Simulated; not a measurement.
# Li2PdO3: a trial structure relaxed, part 2 of 3

Aim: relax Li2PdO3 from this start, MAX phase (312) type (P6_3/mmc, No. 194), and see where it ends.

DFT PBE, scalar-relativistic, plane waves, PAW. Earlier steps stand in the parts before.

## 3. Rough relaxation on the coarse mesh

Input file input.yaml:

```yaml
crystal:
  lattice:
    - [2.774513462, 0.0, 0.0]
    - [-1.387256731, 2.4027991412, 0.0]
    - [0.0, 0.0, 15.9963805465]
  atoms:
    - { symbol: Li, position: [0.3333333333, 0.6666666667, 0.928] }
    - { symbol: Li, position: [0.6666666667, 0.3333333333, 0.428] }
    - { symbol: Li, position: [0.6666666667, 0.3333333333, 0.072] }
    - { symbol: Li, position: [0.3333333333, 0.6666666667, 0.572] }
    - { symbol: Pd, position: [0.0, 0.0, 0.25], spin: 1.25 }
    - { symbol: Pd, position: [0.0, 0.0, 0.75], spin: 1.25 }
    - { symbol: O, position: [0.0, 0.0, 0.5], spin: 0.98 }
    - { symbol: O, position: [0.0, 0.0, 0.0], spin: 0.98 }
    - { symbol: O, position: [0.3333333333, 0.6666666667, 0.365], spin: 0.92 }
    - { symbol: O, position: [0.6666666667, 0.3333333333, 0.865], spin: 0.92 }
    - { symbol: O, position: [0.6666666667, 0.3333333333, 0.635], spin: 0.92 }
    - { symbol: O, position: [0.3333333333, 0.6666666667, 0.135], spin: 0.92 }
basis:
  ecutwfc: 420
kpoints:
  mp_grid: { grid: [6, 6, 1] }
hamiltonian:
  xc: pbe
scf:
  occupations: { method: gaussian, width: 0.1 }
  lower_state_search: "off"
output:
  forces: true
  stress: true
  eigenvalues: true
  populations: true
magnetization:
  spin_polarized: true
relax:
  adjacent_minimum: "off"
  f_tol: 0.04
  max_steps: 70
  cell: { stress_tol: 0.4 }
```

The run is started by

```
dft run input.yaml --threads 1 --pin off --max-ram 2560MiB --backend cpu --events-out ev --progress --plain --runs-dir out
```

Log:

```text
Warning: RAYON_NUM_THREADS=1 ignored (pool sized by the plan → 1); use --threads N
Engine: dft, x86_64-unknown-linux-gnu
Pseudopotentials: kind: paw
Pseudopotential: Li, paw, valence charge 3, recommended cutoff 420 eV (normal), Li.paw
Pseudopotential: Pd, paw, valence charge 18, recommended cutoff 420 eV (normal), Pd.paw
Pseudopotential: O, paw, valence charge 6, recommended cutoff 420 eV (normal), O.paw
Functional definition: PBE
  parameter kappa = 0.804
  parameter beta = 0.06672455060314922
  exchange = pbe_x(kappa = kappa, mu = beta*pi^2/3)
  correlation = pbe_c(beta = beta)
Crystal: 12 atoms, lattice volume = 106.641 Å³
Basis set: ecut = 420 eV, 2105 PW (Γ), exchange–correlation on 40×40×216 points (8 copies of the dense FFT grid, shifted against one another)
Bands: 59, of which v1, the nominal top of the filled ones, is band 42 counted from 1 (41 counted from 0)
Symmetry: 24 space group operations
Space group: P63/mmc (ITA 194), of the structure as read, at distance tolerance 4.7e-5 Å
Magnetic group: BNS 194.263 (UNI 1493), of the structure as read, at distance tolerance 4.7e-5 Å
k-points: 7 of 36
Non-local potential: Li, projectors of the file, l = 0: 3, l = 1: 2, l = 2: 1
Non-local potential: Pd, projectors of the file, l = 0: 2, l = 1: 2, l = 2: 2, l = 3: 1
Non-local potential: O, projectors of the file, l = 0: 2, l = 1: 2, l = 2: 1
PAW form: soft (Blöchl's): semilocal exchange-correlation on the pseudo side does not see the compensation charge
PAW one-centre angular grid: Li, 110 points (default); XC on 64 Gauss nodes
PAW one-centre angular grid: Pd, 590 points (default); XC on 64 Gauss nodes
PAW one-centre angular grid: O, 110 points (default); XC on 64 Gauss nodes
Initial density: superposition of atomic densities (chi_scale 0.1, normalization cell, long waves 52 % of neutral atoms (reshape's long-wave potential 1.52 eV rms, cloud 1.94 Å wide))
Starting moments: Σ|m| = 8.14 μB on 8 of 12 sites
Initial wavefunctions: pseudopotential atomic-orbital guess
Functional: x = pbe(κ = 0.804, μ = 0.2195149727645171), c = pbe(β = 0.06672455060314922)
SCF iter   1: F=—  HF=-18172.205855 eV  |F-HF|=—  |Δ(HF+E_count)|=         —  Δρ=1.59e-1 (↑5.25e-2 ↓1.59e-1)  dr2=1.73e2  dr2_m=3.87e0  M=5.766 μB ∫|m|=6.070 μB  β_m=0.30  ethr=3.10e-3  ⟨swp⟩=5.9  Hψ=3173  notcnv=0  defer=29
preconditioner: auto → Kerker (q_TF=auto, 2.622 Å⁻¹)  [metal: Δε(μ)=0.103 eV  Ē_g=14.927 eV  σ=0.100 eV  W_gap=0.46  n_scr=18 (ndim 8)  ℏωp=27.9 eV  f_vac=0.000  D(μ)=3.24/eV (n_scr^D=10)]
spin=Collinear: Kerker preconditioning applied to the charge; magnetization (m = ρ↑ − ρ↓) channel mixes plain (no charge-response kernel on spin).
SCF iter   2: F=—  HF=-18163.691328 eV  |F-HF|=—  |Δ(HF+E_count)|=    8.51e0  Δρ=7.90e-2 (↑3.72e-2 ↓7.90e-2)  dr2=2.47e1  dr2_m=9.45e-1  M=6.566 μB ∫|m|=6.666 μB  β_m=0.30  ethr=3.10e-3  ⟨swp⟩=3.0  Hψ=1678  notcnv=0  defer=128
SCF iter   3: F=—  HF=-18161.840663 eV  |F-HF|=—  |Δ(HF+E_count)|=    1.85e0  Δρ=2.85e-2 (↑2.32e-2 ↓2.85e-2)  dr2=1.62e1  dr2_m=8.91e-2  M=7.140 μB ∫|m|=7.218 μB  β_m=0.30  ethr=3.10e-3  ⟨swp⟩=2.6  Hψ=1426  notcnv=0  defer=127
SCF iter   4: F=—  HF=-18160.778435 eV  |F-HF|=—  |Δ(HF+E_count)|=    1.06e0  Δρ=4.44e-2 (↑2.52e-2 ↓4.44e-2)  dr2=4.18e0  dr2_m=2.50e-1  M=7.088 μB ∫|m|=7.202 μB  β_m=0.30  ethr=3.10e-3  ⟨swp⟩=2.3  Hψ=921  notcnv=0  defer=124
SCF iter   5: F=—  HF=-18164.507177 eV  |F-HF|=—  |Δ(HF+E_count)|=    3.73e0  Δρ=8.72e-2 (↑3.87e-2 ↓8.72e-2)  dr2=4.70e1  dr2_m=6.45e-1  M=7.122 μB ∫|m|=7.290 μB  β_m=0.30  ethr=3.10e-3  ⟨swp⟩=2.3  Hψ=1436  notcnv=0  defer=118
SCF iter   6: F=—  HF=-18160.363008 eV  |F-HF|=—  |Δ(HF+E_count)|=    4.14e0  Δρ=3.37e-2 (↑2.72e-2 ↓3.37e-2)  dr2=9.82e0  dr2_m=1.71e-1  M=7.280 μB ∫|m|=7.414 μB  β_m=0.30  ethr=3.10e-3  ⟨swp⟩=2.1  Hψ=1208  notcnv=0  defer=124
SCF iter   7: F=—  HF=-18160.196885 eV  |F-HF|=—  |Δ(HF+E_count)|=   1.66e-1  Δρ=2.73e-2 (↑2.73e-2 ↓2.29e-2)  dr2=6.80e0  dr2_m=1.11e-1  M=7.467 μB ∫|m|=7.616 μB  β_m=0.30  ethr=3.10e-3  ⟨swp⟩=1.1  Hψ=916  notcnv=0  defer=122
Mixer restart at iter 7: flushing history
spin-set hold released at iteration 7 (site moments contracting): the magnetisation degrees of freedom join the quasi-Newton model from the next iteration; the mixer history was flushed
SCF iter   8: F=—  HF=-18160.098033 eV  |F-HF|=—  |Δ(HF+E_count)|=   9.89e-2  Δρ=4.38e-2 (↑1.21e-2 ↓4.38e-2)  dr2=4.16e0  dr2_m=4.89e-1  M=7.102 μB ∫|m|=7.302 μB  β_m=0.22  ethr=3.10e-3  ⟨swp⟩=2.0  Hψ=870  notcnv=0  defer=122
SCF iter   9: F=—  HF=-18159.986767 eV  |F-HF|=—  |Δ(HF+E_count)|=   1.11e-1  Δρ=1.63e-2 (↑1.63e-2 ↓1.35e-2)  dr2=3.63e-1  dr2_m=1.99e-1  M=7.651 μB ∫|m|=7.822 μB  β_m=0.23  ethr=3.10e-3  ⟨swp⟩=1.4  Hψ=972  notcnv=0  defer=118
SCF iter  10: F=—  HF=-18160.042031 eV  |F-HF|=—  |Δ(HF+E_count)|=   5.53e-2  Δρ=1.87e-2 (↑1.51e-2 ↓1.87e-2)  dr2=8.02e-2  dr2_m=2.68e-1  M=7.929 μB ∫|m|=8.115 μB  β_m=0.78  ethr=4.32e-4  ⟨swp⟩=1.0  Hψ=704  notcnv=0  defer=122
SCF iter  11: F=—  HF=-18160.138582 eV  |F-HF|=—  |Δ(HF+E_count)|=   9.66e-2  Δρ=1.28e-2 (↑7.98e-3 ↓1.28e-2)  dr2=8.19e-2  dr2_m=9.61e-2  M=8.000 μB ∫|m|=8.208 μB  β_m=0.89  ethr=9.55e-5  ⟨swp⟩=2.2  Hψ=1057  notcnv=0  defer=122
SCF iter  12: F=—  HF=-18160.185729 eV  |F-HF|=—  |Δ(HF+E_count)|=   4.71e-2  Δρ=1.32e-2 (↑3.80e-3 ↓1.32e-2)  dr2=3.02e-1  dr2_m=3.97e-2  M=8.000 μB ∫|m|=8.207 μB  β_m=0.65  ethr=9.55e-5  ⟨swp⟩=2.1  Hψ=1409  notcnv=0  defer=120
SCF iter  13: F=—  HF=-18160.164579 eV  |F-HF|=—  |Δ(HF+E_count)|=   2.12e-2  Δρ=3.17e-3 (↑2.11e-3 ↓3.17e-3)  dr2=2.20e-2  dr2_m=4.74e-3  M=8.000 μB ∫|m|=8.218 μB  β_m=0.82  ethr=9.55e-5  ⟨swp⟩=2.2  Hψ=1149  notcnv=0  defer=120
SCF iter  14: F=—  HF=-18160.165865 eV  |F-HF|=—  |Δ(HF+E_count)|=   1.29e-3  Δρ=3.01e-3 (↑5.22e-4 ↓3.01e-3)  dr2=2.20e-2  dr2_m=2.85e-3  M=8.000 μB ∫|m|=8.228 μB  β_m=0.91  ethr=2.62e-5  ⟨swp⟩=1.1  Hψ=708  notcnv=0  defer=120
SCF iter  15: F=—  HF=-18160.165064 eV  |F-HF|=—  |Δ(HF+E_count)|=   8.01e-4  Δρ=9.94e-4 (↑6.10e-4 ↓9.94e-4)  dr2=8.08e-4  dr2_m=6.14e-4  M=8.000 μB ∫|m|=8.233 μB  β_m=0.96  ethr=2.62e-5  ⟨swp⟩=1.0  Hψ=702  notcnv=0  defer=120
SCF iter  16: F=—  HF=-18160.165210 eV  |F-HF|=—  |Δ(HF+E_count)|=   1.46e-4  Δρ=5.14e-4 (↑3.24e-4 ↓5.14e-4)  dr2=3.75e-4  dr2_m=1.59e-4  M=8.000 μB ∫|m|=8.232 μB  β_m=0.98  ethr=9.62e-7  ⟨swp⟩=1.1  Hψ=723  notcnv=0  defer=120
SCF iter  17: F=—  HF=-18160.165250 eV  |F-HF|=—  |Δ(HF+E_count)|=   4.03e-5  Δρ=1.08e-4 (↑2.14e-5 ↓1.08e-4)  dr2=4.37e-5  dr2_m=2.38e-6  M=8.000 μB ∫|m|=8.232 μB  β_m=0.87  ethr=4.46e-7  ⟨swp⟩=1.4  Hψ=766  notcnv=0  defer=120
SCF iter  18: F=—  HF=-18160.165280 eV  |F-HF|=—  |Δ(HF+E_count)|=   2.94e-5  Δρ=3.30e-5 (↑1.66e-5 ↓3.30e-5)  dr2=3.11e-6  dr2_m=2.56e-7  M=8.000 μB ∫|m|=8.232 μB  β_m=0.93  ethr=5.21e-8  ⟨swp⟩=1.1  Hψ=737  notcnv=0  defer=120
SCF iter  19: F=—  HF=-18160.165280 eV  |F-HF|=—  |Δ(HF+E_count)|=   2.24e-8  Δρ=1.98e-5 (↑3.25e-6 ↓1.98e-5)  dr2=9.03e-7  dr2_m=8.90e-8  M=8.000 μB ∫|m|=8.232 μB  β_m=0.82  ethr=3.70e-9  ⟨swp⟩=1.5  Hψ=763  notcnv=0  defer=120
SCF iter  20: F=-18160.165280 eV  HF=-18160.165280 eV  |F-HF|=4.17e-9  |Δ(HF+E_count)|=   3.51e-8  Δρ=1.46e-6 (↑1.25e-6 ↓1.46e-6)  dr2=8.72e-9  dr2_m=5.99e-10  M=8.000 μB ∫|m|=8.232 μB  ethr=1.19e-10  ⟨swp⟩=12.5  Hψ=3972  notcnv=0
SCF 1 converged in 20 iterations: F = -18160.165280 eV  dr2 = 8.72e-9
relax step   1: F+E_penalty+E_count = -18160.16527957 eV  Δ(F+E_penalty+E_count) = +0.000e0 eV  max|allowed force component| = 2.448e0 eV/Å  Δτ_max = 0.0000 Å  P = +6.729 GPa  Ω = 106.641 Å³  (20 SCF iters, dr2 threshold 1.00e-7 eV, accepted)
[... from here on, the SCF cycles and remarks between the steps are left out ...]
relax step   2: F+E_penalty+E_count = -18161.70967000 eV  Δ(F+E_penalty+E_count) = -1.544e0 eV  max|allowed force component| = 1.617e0 eV/Å  Δτ_max = 0.1503 Å  P = +6.975 GPa  Ω = 106.659 Å³  energy of the carried Pulay correction = -7.887e-5 eV  (12 SCF iters, dr2 threshold 1.20e-6 eV, accepted)
relax step   3: F+E_penalty+E_count = -18162.76240866 eV  Δ(F+E_penalty+E_count) = -1.053e0 eV  max|allowed force component| = 9.643e-1 eV/Å  Δτ_max = 0.1951 Å  P = +1.083 GPa  Ω = 113.042 Å³  energy of the carried Pulay correction = -2.748e-2 eV  (17 SCF iters, dr2 threshold 1.20e-6 eV, accepted)
relax step   4: F+E_penalty+E_count = -18162.81331731 eV  Δ(F+E_penalty+E_count) = -5.091e-2 eV  max|allowed force component| = 1.263e0 eV/Å  Δτ_max = 0.1952 Å  P = +8.638 GPa  Ω = 113.829 Å³  energy of the carried Pulay correction = -3.075e-2 eV  (11 SCF iters, dr2 threshold 1.20e-6 eV, accepted)
relax step   5: F+E_penalty+E_count = -18163.19530730 eV  Δ(F+E_penalty+E_count) = -3.820e-1 eV  max|allowed force component| = 2.331e-1 eV/Å  Δτ_max = 0.1459 Å  P = -3.545 GPa  Ω = 122.186 Å³  energy of the carried Pulay correction = -6.409e-2 eV  (10 SCF iters, dr2 threshold 1.20e-6 eV, accepted)
relax step   6: F+E_penalty+E_count = -18163.24256549 eV  Δ(F+E_penalty+E_count) = -4.726e-2 eV  max|allowed force component| = 6.145e-2 eV/Å  Δτ_max = 0.0176 Å  P = -0.680 GPa  Ω = 120.049 Å³  energy of the carried Pulay correction = -5.579e-2 eV  (12 SCF iters, dr2 threshold 1.20e-6 eV, accepted)
relax step   7: F+E_penalty+E_count = -18163.25024580 eV  Δ(F+E_penalty+E_count) = -7.680e-3 eV  max|allowed force component| = 1.850e-2 eV/Å  Δτ_max = 0.0176 Å  P = +0.061 GPa  Ω = 119.481 Å³  energy of the carried Pulay correction = -5.356e-2 eV  (13 SCF iters, dr2 threshold 1.20e-6 eV, accepted)
relax step   8: F+E_penalty+E_count = -18163.39050500 eV  Δ(F+E_penalty+E_count) = -1.403e-1 eV  max|allowed force component| = 2.189e-2 eV/Å  Δτ_max = 0.0000 Å  P = +1.681 GPa  Ω = 119.481 Å³  stress off target by 2.35e0 GPa  SCF on the basis re-selected at this cell (its energy is not comparable with the rows above)  (11 SCF iters)
relax step   9: F+E_penalty+E_count = -18163.40282424 eV  Δ(F+E_penalty+E_count) = -1.232e-2 eV  max|allowed force component| = 1.140e-2 eV/Å  Δτ_max = 0.0141 Å  P = +0.484 GPa  Ω = 120.825 Å³  energy of the carried Pulay correction = -5.118e-3 eV  (12 SCF iters, dr2 threshold 1.20e-6 eV, accepted)
relax step  10: F+E_penalty+E_count = -18163.40122691 eV  Δ(F+E_penalty+E_count) = +1.597e-3 eV  max|allowed force component| = 1.109e-2 eV/Å  Δτ_max = 0.0082 Å  P = +0.177 GPa  Ω = 121.378 Å³  energy of the carried Pulay correction = -7.498e-3 eV  (9 SCF iters, dr2 threshold 7.42e-7 eV, accepted)
relax step  11: F+E_penalty+E_count = -18163.40949125 eV  Δ(F+E_penalty+E_count) = -8.264e-3 eV  max|allowed force component| = 1.114e-2 eV/Å  Δτ_max = 0.0000 Å  P = +0.189 GPa  Ω = 121.378 Å³  stress off target by 3.55e-1 GPa  SCF on the basis re-selected at this cell (its energy is not comparable with the rows above)  (8 SCF iters)
basis re-selected at this cell: Δ(F+E_penalty+E_count) = -8.264e-3 eV, ΔP = +0.011 GPa vs the last step (what re-selecting the basis moved, of the pressure what is left beyond the Pulay correction that the steps carried, after the strain that the cell walked since its last selection, with what the two solves' SCF thresholds leave and, on support functions, any second-order correction that the steps lacked; it is no measure of the basis error at this ecutwfc). The dense FFT grid was sized anew with the basis: this SCF ran on 24×24×108 points, the steps before it on 20×20×108, so part of this shift can come from that change (see relax.cell in the input reference). This SCF's stress stands 3.55e-1 GPa from its target on what of the cell is left free (relax.cell.stress_tol is 4.00e-1 GPa) and its largest allowed force component is 1.11e-2 eV/Å (relax.f_tol is 4.00e-2 eV/Å): within both
SCF converged after 8 iterations
Magnetization: 4.6266 μB (44.3133 up, 39.6867 down)
Absolute magnetization: 4.6957 μB (∫|ρ↑−ρ↓|, with the PAW one-centre terms)
Spin contamination: 0.0102 ħ² per cell (⟨S²⟩ above its minimum at these occupations)
Per-site moments (μB) at R_I (Å): [(0.0028958266817101265, 0.8219608375552254), (0.0028958266817101664, 0.8219608375552253), (0.0028958266817101677, 0.8219608375552253), (0.002895826681710002, 0.8219608375552254), (0.7495075000247188, 0.889874945586051), (0.7495075000247182, 0.8898749455860502), (0.5072210910115852, 0.8219608375552253), (0.5072210910115853, 0.8219608375552253), (0.4304038164920549, 0.889874945586051), (0.43040381649205517, 0.8898749455860505), (0.4304038164920549, 0.8898749455860502), (0.4304038164920551, 0.8898749455860513)]
Free energy (F): -18163.409491 eV
Harris-Foulkes:  -18163.409491 eV  (|F-HF|=2.07e-10)
Internal energy: -18163.358625 eV  (E = F + TS)
E sigma→0 (E₀):  -18163.384058 eV
Entropy (-TS):   -0.050866 eV (-4.239 meV/atom)
Fermi energy:    7.145360 eV
--- Per-component energies (eV) ---
  E_band       = -1036.710983
  E_kinetic    = 2141.988361
  E_local      = -9682.445624  (includes V_loc(G=0)·N_el)
  E_nonlocal   = 594.944481
  E_hartree    = 3928.912758
  E_xc         = -816.994097
  E_vxc        = -1035.298898  (∫ρ·V_xc dr)
  E_paw        = -8526.454301  (= ΣΔE_a)
  E_vpaw       = -913.739165  (= ΣTr[D̂ρ^β])
  E_aug_tail   = 0.014535  (compensation charges beyond the density's cutoff)
  E_ewald      = -5803.324740
  E_smearing   = -0.050866  (= −TS)
  E_closure    = 0.000000  (closes the sum)
  Σ components = -18163.409491   (vs F -18163.409491, Δ=0.00e0)
--- Forces (eV/Å), atoms counted from 1 ---
  atom   1  Li    -0.00000000     0.00000000    -0.00612545
  atom   2  Li     0.00000000    -0.00000000    -0.00612545
  atom   3  Li     0.00000000    -0.00000000     0.00612545
  atom   4  Li    -0.00000000     0.00000000     0.00612545
  atom   5  Pd     0.00000000    -0.00000000     0.00000000
  atom   6  Pd     0.00000000     0.00000000    -0.00000000
  atom   7  O     -0.00000000    -0.00000000     0.00000000
  atom   8  O      0.00000000     0.00000000    -0.00000000
  atom   9  O      0.00000000    -0.00000000    -0.01113823
  atom  10  O     -0.00000000     0.00000000    -0.01113823
  atom  11  O     -0.00000000     0.00000000     0.01113823
  atom  12  O     -0.00000000    -0.00000000     0.01113823
  max |Σ_I F_I| component: 2.78e-17 eV/Å
--- Stress (GPa, compression-positive) ---
        0.355093       0.000000      -0.000000
        0.000000       0.355093      -0.000000
       -0.000000      -0.000000      -0.144072
  P = ⅓ Tr σ = 0.1887 GPa (1.887 kbar)
--- Band table (eV; the first three rows and the last of 14) ---
  k-point 0 ↑: bands = ["-78.4136", "-78.4136", "-44.2319", "-44.2319", "-44.0031", "-44.0031", "-44.0031", "-44.0031", "-35.7507", "-35.7507", "-35.6923", "-35.6922", "-11.7988", "-11.7945", "-10.9369", "-10.9273", "-9.0339", "-9.0259", "0.6014", "0.6741", "2.0865", "2.0865", "2.0865", "2.0865", "2.9342", "2.9342", "2.9347", "2.9347", "3.8999", "4.3777", "4.8443", "5.0827", "5.9415", "6.2272", "6.6006", "6.6006", "6.6048", "6.6048", "6.7623", "6.7623", "6.8108", "6.8108", "6.8405", "6.8405", "6.8846", "6.8846", "10.2533", "10.4982", "14.0446", "14.5888", "15.7702", "16.1919", "18.0964", "18.1612", "20.5235", "21.4083", "22.2791", "22.2791", "22.5416"]
[... 3 lines left out ...]
--- Relaxed structure (9 steps of the walk, 9 accepted, 2 SCFs on fresh bases) ---
  F+E_penalty+E_count = -18163.40949125 eV   max|allowed force component| = 1.114e-2 eV/Å   (the final SCF, on the basis selected at the relaxed cell)
  cell:  # Å, volume = 121.3776 Å³
    - [3.010398432972089, -7.887693348777973e-34, 1.0516924465037295e-33]
    - [-1.5051992164860446, 2.6070815184666953, -4.770537745568414e-34]
    - [7.362825899429802e-33, 5.413842573110149e-34, 15.46535684202183]
  atoms:
    - { symbol: Li, position: [0.3333333333333333, 0.6666666666666666, 0.9369848654686873] }
    - { symbol: Li, position: [0.6666666666666666, 0.3333333333333333, 0.43698486546868737] }
    - { symbol: Li, position: [0.6666666666666666, 0.3333333333333333, 0.06301513453131263] }
    - { symbol: Li, position: [0.3333333333333333, 0.6666666666666666, 0.5630151345313126] }
    - { symbol: Pd, position: [7.466241115969156e-33, 5.7824697511884415e-33, 0.25] }
    - { symbol: Pd, position: [-4.444598908217313e-33, -6.053544763830189e-33, 0.75] }
    - { symbol: O, position: [3.403077082457695e-33, 2.418523470078814e-34, 0.5] }
    - { symbol: O, position: [-7.636569747401191e-33, -3.1588309994700316e-34, 6.777796823061436e-20] }
    - { symbol: O, position: [0.3333333333333333, 0.6666666666666666, 0.3326289249329899] }
    - { symbol: O, position: [0.6666666666666666, 0.3333333333333333, 0.8326289249329898] }
    - { symbol: O, position: [0.6666666666666666, 0.3333333333333333, 0.6673710750670102] }
    - { symbol: O, position: [0.3333333333333333, 0.6666666666666666, 0.16737107506701004] }
--- Löwdin populations: 12 sites ---
  site symbol       q [e]    m [muB]
     0     Li      2.2915    -0.0112
     1     Li      2.2915    -0.0112
     2     Li      2.2915    -0.0112
     3     Li      2.2915    -0.0112
     4     Pd     16.4806     0.7540
     5     Pd     16.4806     0.7540
     6      O      6.9842     0.5992
     7      O      6.9842     0.5992
     8      O      6.7948     0.4955
     9      O      6.7948     0.4955
    10      O      6.7948     0.4955
    11      O      6.7948     0.4955
  spilling = 0.008632 (of n_electrons = 84.000000)
```

Wall time 27 s (1 thread of AMD EPYC 9R45 (Zen 5), shared host); peak memory 0.52 GiB.

Step by step:

```
step  E - E(step 1) (eV/cell)  largest force component (eV/Å)  pressure (GPa)  volume (Å³)
   1                   0.0000                          2.4485            6.73       106.64
   2                  -1.5444                          1.6174            6.97       106.66
   3                  -2.5971                          0.9643            1.08       113.04
   4                  -2.6480                          1.2627            8.64       113.83
   5                  -3.0300                          0.2331           -3.54       122.19
   6                  -3.0773                          0.0614           -0.68       120.05
   7                  -3.0850                          0.0185            0.06       119.48
   8                  -3.2252                          0.0219            1.68       119.48
   9                  -3.2375                          0.0114            0.48       120.82
  10                  -3.2359                          0.0111            0.18       121.38
  11                  -3.2442                          0.0111            0.19       121.38
```

Step 1 is the start. Steps 8, 11 each repeat the geometry before them on a plane-wave basis chosen anew, so the energy can jump there without any move.

|  | before | after | change |
| --- | --- | --- | --- |
| a (Å) | 2.775 | 3.010 | +8.5 % |
| b (Å) | 2.775 | 3.010 | +8.5 % |
| c (Å) | 15.996 | 15.465 | -3.3 % |
| volume (Å³/atom) | 8.89 | 10.11 | +13.8 % |
| shortest distance (Å) | 1.893 | 1.993 | +5.3 % |
| space group (0.01 Å) | P6_3/mmc | P6_3/mmc | same |

Forces and stress were held to the start's 24 operations: a distortion of lower symmetry was not tested.

Per atom:

```tsv
atom	moment in the atom's sphere (μB)	Löwdin electrons
Li1	0.00	2.29
Li2	0.00	2.29
Li3	0.00	2.29
Li4	0.00	2.29
Pd5	0.75	16.48
Pd6	0.75	16.48
O7	0.51	6.98
O8	0.51	6.98
O9	0.43	6.79
O10	0.43	6.79
O11	0.43	6.79
O12	0.43	6.79
```

The Löwdin counts miss 0.72 of the 84 electrons, which the atomic orbitals do not span, so they are no charges.

(Part 2 of 3 ends here.)
